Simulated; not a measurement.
# C6H2F4O2: geometry at several levels

Aim: geometry at several levels, for C6H2F4O2, with the cost of each level.

Method: the levels named in each step.

### Step 1. The structure to begin with

Bond lengths: O1–C2 1.342 Å, C2–C3 1.395 Å, C3–F4 1.352 Å, C3–C5 1.393 Å, C5–O6 1.342 Å, C5–C7 1.396 Å, C7–F8 1.351 Å, C7–C9 1.387 Å, C9–F10 1.334 Å, C2–C11 1.398 Å, C9–C11 1.389 Å, C11–F12 1.338 Å, O1–H13 0.968 Å, O6–H14 0.968 Å. Angles (14 of 20 angles, heavy atoms first): O1–C2–C3 122.1°, O1–C2–C11 120.0°, C3–C2–C11 117.9°, C2–C3–F4 116.9°, C2–C3–C5 123.2°, F4–C3–C5 119.8°, C3–C5–O6 120.7°, C3–C5–C7 116.8°, O6–C5–C7 122.5°, C5–C7–F8 117.5°, C5–C7–C9 121.8°, F8–C7–C9 120.7°, C7–C9–F10 120.0°, C7–C9–C11 119.8°.

Coordinates:

```xyz
14

O    -2.5388   -1.0945   -0.0161
C    -1.3009   -0.5773   -0.0077
C    -0.1684   -1.3670    0.1926
F    -0.3696   -2.6914    0.3769
C     1.1264   -0.8542    0.2104
O     2.1801   -1.6621    0.4063
C     1.2615    0.5216    0.0151
F     2.5112    1.0355    0.0333
C     0.1620    1.3421   -0.1904
F     0.3315    2.6526   -0.3748
C    -1.1146    0.7944   -0.2029
F    -2.1762    1.5834   -0.4026
H    -2.5026   -2.0502    0.1365
H     3.0015   -1.1495    0.3881
```

### Step 2. A rough first relaxation, PBE-D4/def2-SVP

The input, input.yaml:

```yaml
crystal:
  periodic: [false, false, false]
  atoms:
    - { symbol: O, position_ang: [-2.53879, -1.09451, -0.01609] }
    - { symbol: C, position_ang: [-1.30089, -0.57733, -0.00768] }
    - { symbol: C, position_ang: [-0.16837, -1.36701, 0.19262] }
    - { symbol: F, position_ang: [-0.36957, -2.69143, 0.37685] }
    - { symbol: C, position_ang: [1.12637, -0.85424, 0.2104] }
    - { symbol: O, position_ang: [2.18014, -1.66211, 0.40628] }
    - { symbol: C, position_ang: [1.26155, 0.52165, 0.01506] }
    - { symbol: F, position_ang: [2.51125, 1.03549, 0.03329] }
    - { symbol: C, position_ang: [0.162, 1.34206, -0.19038] }
    - { symbol: F, position_ang: [0.33154, 2.6526, -0.37476] }
    - { symbol: C, position_ang: [-1.11456, 0.79439, -0.2029] }
    - { symbol: F, position_ang: [-2.17622, 1.58337, -0.40263] }
    - { symbol: H, position_ang: [-2.50263, -2.05017, 0.13648] }
    - { symbol: H, position_ang: [3.00146, -1.14946, 0.38809] }
basis:
  gaussian: { orbitals: def2-SVP }
hamiltonian:
  xc: pbe
  dispersion: d4
relax:
  f_tol: 0.03
  max_steps: 200
```

Command:

```sh
> dft run input.yaml --threads 4 --pin off --max-ram 10240MiB --backend cpu --events-out ev --progress --plain --runs-dir out
```

Output (excerpt; [...] marks lines left out):

```text
Warning: RAYON_NUM_THREADS=4 ignored (pool sized by the plan → 4); use --threads N
[...]
Functional definition: PBE
[...]
1942 factors; their error is unknown
[...]
mean field -21176.90520472 eV, -778.2369120515 hartree, gradient 5.9e-5 eV, S^2 0.000000; 0 other end points of the search recorded, 0 dependent functions left out
[...]
reference -21176.90522897 eV, -778.2369129426 hartree; 45, 45 occupied and 133, 133 virtual orbitals, 1942 factors
relax step   1: F+E_penalty+E_count = -21177.32987652 eV  Δ(F+E_penalty+E_count) = +0.000e0 eV  max|allowed force component| = 7.837e-1 eV/Å  Δτ_max = 0.0000 Å  (32 SCF iters, accepted)
[...]
relax step   5: F+E_penalty+E_count = -21177.38067818 eV  Δ(F+E_penalty+E_count) = +5.629e-5 eV  max|allowed force component| = 3.431e-2 eV/Å  Δτ_max = 0.0176 Å  (31 SCF iters, rejected (line search))
relax step   6: F+E_penalty+E_count = -21177.38073447 eV  Δ(F+E_penalty+E_count) = +0.000e0 eV  max|allowed force component| = 1.923e-2 eV/Å  Δτ_max = 0.0000 Å  (33 SCF iters, accepted)
1942 factors; their error is unknown
[...]
mean field -21176.95909960 eV, -778.2388926517 hartree, gradient 2.4e-5 eV, S^2 0.000000; 1 other end points of the search recorded, 0 dependent functions left out
[...]
reference -21176.95912387 eV, -778.2388935436 hartree; 45, 45 occupied and 133, 133 virtual orbitals, 1942 factors
Total energy: -21177.38075874 eV, -778.2543883394 hartree
Atom 0 at    -2.560085    -1.098150    -0.019295 Å, force    -0.004458    -0.007409     0.001343 eV/Å
Atom 1 at    -1.310205    -0.577769    -0.007171 Å, force     0.005661     0.010036    -0.001350 eV/Å
Atom 2 at    -0.175397    -1.386679     0.196375 Å, force     0.008397     0.010987    -0.001357 eV/Å
Atom 3 at    -0.385714    -2.711671     0.381362 Å, force    -0.004561     0.010548    -0.001974 eV/Å
Atom 4 at     1.128687    -0.864785     0.212748 Å, force    -0.012027    -0.004857     0.000708 eV/Å
Atom 5 at     2.192371    -1.679083     0.412910 Å, force     0.010171     0.002629    -0.000101 eV/Å
Atom 6 at     1.275299     0.522011     0.013421 Å, force    -0.019226     0.003624    -0.002630 eV/Å
Atom 7 at     2.529911     1.029100     0.027825 Å, force    -0.002172    -0.007820     0.001386 eV/Å
Atom 8 at     0.165975     1.354844    -0.191860 Å, force     0.003229    -0.008904     0.001938 eV/Å
Atom 9 at     0.337941     2.667759    -0.377509 Å, force    -0.001222    -0.007892     0.001108 eV/Å
Atom 10 at    -1.128228     0.806928    -0.203430 Å, force     0.007185    -0.005987     0.001391 eV/Å
Atom 11 at    -2.188198     1.601159    -0.399603 Å, force     0.011116    -0.008167     0.001665 eV/Å
Atom 12 at    -2.473521    -2.060878     0.132366 Å, force     0.010447     0.008113    -0.000471 eV/Å
Atom 13 at     2.994443    -1.119485     0.386491 Å, force    -0.012540     0.005096    -0.001656 eV/Å
Dipole moment:     0.233785    -0.328459     0.066647 e Å
```

Run time: 18 s. Hardware: 4 threads of Arm Neoverse V1, shared host; peak memory 0.28 GiB.

Relaxation path:

| step | E - E(step 1) (eV) | largest force component (eV/Å) |
| --- | --- | --- |
| 1 | 0.0000 | 0.7837 |
| 2 | -0.0409 | 0.3818 |
| 3 | -0.0502 | 0.0735 |
| 4 | -0.0509 | 0.0192 |
| 5 | -0.0508 | 0.0343 |
| 6 | -0.0509 | 0.0192 |

Step 1 is the start. Step 5 was tried and not accepted.

Before: Bond lengths: O1–C2 1.342 Å, C2–C3 1.395 Å, C3–F4 1.352 Å, C3–C5 1.393 Å, C5–O6 1.342 Å, C5–C7 1.396 Å, C7–F8 1.351 Å, C7–C9 1.387 Å, C9–F10 1.334 Å, C2–C11 1.398 Å, C9–C11 1.389 Å, C11–F12 1.338 Å, O1–H13 0.968 Å, O6–H14 0.968 Å. Angles (14 of 20 angles, heavy atoms first): O1–C2–C3 122.1°, O1–C2–C11 120.0°, C3–C2–C11 117.9°, C2–C3–F4 116.9°, C2–C3–C5 123.2°, F4–C3–C5 119.8°, C3–C5–O6 120.7°, C3–C5–C7 116.8°, O6–C5–C7 122.5°, C5–C7–F8 117.5°, C5–C7–C9 121.8°, F8–C7–C9 120.7°, C7–C9–F10 120.0°, C7–C9–C11 119.8°.

After: Bond lengths: O1–C2 1.354 Å, C2–C3 1.408 Å, C3–F4 1.354 Å, C3–C5 1.405 Å, C5–O6 1.354 Å, C5–C7 1.409 Å, C7–F8 1.353 Å, C7–C9 1.402 Å, C9–F10 1.337 Å, C2–C11 1.410 Å, C9–C11 1.405 Å, C11–F12 1.339 Å, O1–H13 0.978 Å, O6–H14 0.978 Å. Angles (14 of 20 angles, heavy atoms first): O1–C2–C3 121.6°, O1–C2–C11 119.7°, C3–C2–C11 118.7°, C2–C3–F4 117.2°, C2–C3–C5 122.4°, F4–C3–C5 120.4°, C3–C5–O6 120.5°, C3–C5–C7 117.4°, O6–C5–C7 122.1°, C5–C7–F8 117.6°, C5–C7–C9 121.5°, F8–C7–C9 120.8°, C7–C9–F10 120.1°, C7–C9–C11 119.9°.

### Step 3. Relaxation, HF/STO-3G

The input, input.yaml:

```yaml
crystal:
  periodic: [false, false, false]
  atoms:
    - { symbol: O, position_ang: [-2.56008484, -1.09814968, -0.01929538] }
    - { symbol: C, position_ang: [-1.31020462, -0.57776936, -0.00717081] }
    - { symbol: C, position_ang: [-0.1753966, -1.38667941, 0.19637539] }
    - { symbol: F, position_ang: [-0.38571398, -2.711671, 0.38136198] }
    - { symbol: C, position_ang: [1.12868727, -0.86478543, 0.21274798] }
    - { symbol: O, position_ang: [2.19237127, -1.6790831, 0.41291042] }
    - { symbol: C, position_ang: [1.2752989, 0.52201093, 0.01342105] }
    - { symbol: F, position_ang: [2.52991131, 1.02910004, 0.02782507] }
    - { symbol: C, position_ang: [0.165975, 1.35484354, -0.19186012] }
    - { symbol: F, position_ang: [0.33794108, 2.66775904, -0.37750864] }
    - { symbol: C, position_ang: [-1.12822843, 0.80692824, -0.20343037] }
    - { symbol: F, position_ang: [-2.18819814, 1.60115899, -0.39960314] }
    - { symbol: H, position_ang: [-2.47352089, -2.06087796, 0.13236595] }
    - { symbol: H, position_ang: [2.99444269, -1.11948484, 0.3864906] }
basis:
  gaussian: { orbitals: STO-3G }
hamiltonian:
  xc: hf
relax:
  f_tol: 0.004
  max_steps: 150
```

Command:

```sh
> dft run input.yaml --threads 4 --pin off --max-ram 10240MiB --backend cpu --events-out ev --progress --plain --runs-dir out
```

Output (excerpt; [...] marks lines left out):

```text
Warning: RAYON_NUM_THREADS=4 ignored (pool sized by the plan → 4); use --threads N
[...]
Functional definition: HF
[...]
989 factors; integrals over basis functions are off by at most 1.3e-5 eV
[...]
mean field -20827.19106455 eV, -765.3851544452 hartree, gradient 8.8e-5 eV, S^2 0.000000; 0 other end points of the search recorded, 0 dependent functions left out
[...]
reference -20827.19106455 eV, -765.3851544452 hartree; 45, 45 occupied and 17, 17 virtual orbitals, 989 factors
relax step   1: F+E_penalty+E_count = -20827.19106455 eV  Δ(F+E_penalty+E_count) = +0.000e0 eV  max|allowed force component| = 2.749e0 eV/Å  Δτ_max = 0.0000 Å  (26 SCF iters, accepted)
[...]
relax step   5: F+E_penalty+E_count = -20827.34121716 eV  Δ(F+E_penalty+E_count) = -5.015e-5 eV  max|allowed force component| = 9.289e-3 eV/Å  Δτ_max = 0.0046 Å  (28 SCF iters, accepted)
[...]
Atom 4 at     1.110569    -0.856103     0.209956 Å, force    -0.000883    -0.000861     0.000039 eV/Å
Atom 5 at     2.203476    -1.698338     0.416211 Å, force     0.000194    -0.000127     0.000027 eV/Å
Atom 6 at     1.274036     0.518041     0.014422 Å, force    -0.001005     0.001659    -0.000313 eV/Å
Atom 7 at     2.541792     1.017253     0.030908 Å, force     0.000124    -0.000166     0.000008 eV/Å
Atom 8 at     0.168186     1.350431    -0.191284 Å, force     0.002568    -0.000310     0.000339 eV/Å
Atom 9 at     0.345119     2.682962    -0.379562 Å, force    -0.000184     0.000209    -0.000047 eV/Å
Atom 10 at    -1.121565     0.804442    -0.202275 Å, force    -0.001423    -0.001818     0.000097 eV/Å
Atom 11 at    -2.197676     1.609054    -0.401615 Å, force     0.000001    -0.000155     0.000011 eV/Å
Atom 12 at    -2.445535    -2.069943     0.135606 Å, force    -0.000195    -0.000025    -0.000014 eV/Å
Atom 13 at     2.984148    -1.089471     0.380874 Å, force     0.000342     0.000083     0.000007 eV/Å
Dipole moment:     0.239058    -0.164469     0.042134 e Å
```

Wall time 7.2 s (4 threads of Arm Neoverse V1, shared host); peak memory 0.17 GiB.

Step by step:

| step | energy from step 1 (eV) | largest force component (eV/Å) |
| --- | --- | --- |
| 1 | 0.0000 | 2.7495 |
| 2 | -0.1349 | 0.7687 |
| 3 | -0.1499 | 0.0517 |
| 4 | -0.1501 | 0.0121 |
| 5 | -0.1502 | 0.0093 |
| 6 | -0.1502 | 0.0026 |

Step 1 is the start.

Before: Bond lengths: O1–C2 1.354 Å, C2–C3 1.408 Å, C3–F4 1.354 Å, C3–C5 1.405 Å, C5–O6 1.354 Å, C5–C7 1.409 Å, C7–F8 1.353 Å, C7–C9 1.402 Å, C9–F10 1.337 Å, C2–C11 1.410 Å, C9–C11 1.405 Å, C11–F12 1.339 Å, O1–H13 0.978 Å, O6–H14 0.978 Å. Angles (14 of 20 angles, heavy atoms first): O1–C2–C3 121.6°, O1–C2–C11 119.7°, C3–C2–C11 118.7°, C2–C3–F4 117.2°, C2–C3–C5 122.4°, F4–C3–C5 120.4°, C3–C5–O6 120.5°, C3–C5–C7 117.4°, O6–C5–C7 122.1°, C5–C7–F8 117.6°, C5–C7–C9 121.5°, F8–C7–C9 120.8°, C7–C9–F10 120.1°, C7–C9–C11 119.9°.

After: Bond lengths: O1–C2 1.395 Å, C2–C3 1.398 Å, C3–F4 1.362 Å, C3–C5 1.397 Å, C5–O6 1.395 Å, C5–C7 1.398 Å, C7–F8 1.363 Å, C7–C9 1.399 Å, C9–F10 1.357 Å, C2–C11 1.401 Å, C9–C11 1.401 Å, C11–F12 1.358 Å, O1–H13 0.991 Å, O6–H14 0.991 Å. Angles (14 of 20 angles, heavy atoms first): O1–C2–C3 121.1°, O1–C2–C11 119.1°, C3–C2–C11 119.8°, C2–C3–F4 117.6°, C2–C3–C5 120.9°, F4–C3–C5 121.5°, C3–C5–O6 119.6°, C3–C5–C7 118.9°, O6–C5–C7 121.5°, C5–C7–F8 117.9°, C5–C7–C9 120.9°, F8–C7–C9 121.3°, C7–C9–F10 120.1°, C7–C9–C11 119.8°.

[end of part 1 of 2]
